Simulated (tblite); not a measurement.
# C5H15NSi: the cost of one run

Programs: tblite 0.8.0 and PySCF 2.14.0, with density-fitted response routines of our own. Each step states its level of theory. These are calculated values for one molecule, in the gas phase or a continuum, unless marked as measured. Atoms are numbered from 0 throughout.

## Step 1: Starting geometry

22 atoms, charge 0, multiplicity 1; geometry from: force field or distance geometry start.

Bonds of the start (Å): C0–C1 1.50, C1–C2 1.49, C1–C3 1.52, C1–Si4 1.85, Si4–C5 1.84, C5–N6 1.46, C0–H7 1.12, C0–H8 1.12, C0–H9 1.09, C2–H10 1.11, C2–H11 1.13, C2–H12 1.09, C3–H13 1.13, C3–H14 1.11, C3–H15 1.10, Si4–H16 1.46, Si4–H17 1.47, C5–H18 1.12, C5–H19 1.12, N6–H20 1.06, N6–H21 1.05.

## Step 2: Relaxing the molecule with GFN2-xTB

The job: settings as JSON, then the geometry in Å.

```
{"job": {"kind": "relax", "xc": "GFN2-xTB", "basis": "xTB"}, "charge": 0, "multiplicity": 1}
C     -1.447100     0.611200     1.154900
C     -0.860300    -0.088000    -0.037200
C     -0.711700     0.919100    -1.125400
C     -1.885200    -1.107900    -0.507000
Si     0.686500    -1.031400     0.347600
C      2.186400     0.013100     0.595700
N      2.540200     0.840900    -0.548300
H     -1.656600     1.676200     0.861300
H     -2.409100     0.130500     1.458300
H     -0.748700     0.551100     1.994900
H     -1.058100     0.444700    -2.062000
H     -1.470700     1.726700    -0.913300
H      0.289200     1.360100    -1.171000
H     -1.866400    -2.005400     0.180000
H     -1.613800    -1.522300    -1.499000
H     -2.900600    -0.694600    -0.547000
H      0.935500    -1.960000    -0.753400
H      0.456500    -1.817400     1.573700
H      3.051500    -0.690100     0.724400
H      2.173100     0.599100     1.555800
H      3.007800     1.724000    -0.198300
H      3.291300     0.339700    -1.085800
```

The run is started by

```sh
$ OMP_NUM_THREADS=1 python probes_run.py task.json out
```

One launch serves the whole session: the jobs run in the order shown.

**Question.** How long does this first job take on 1 thread of Arm Neoverse N1, shared host, and how much memory does it need?

About 2.2 s, with a peak of 0.18 GiB.
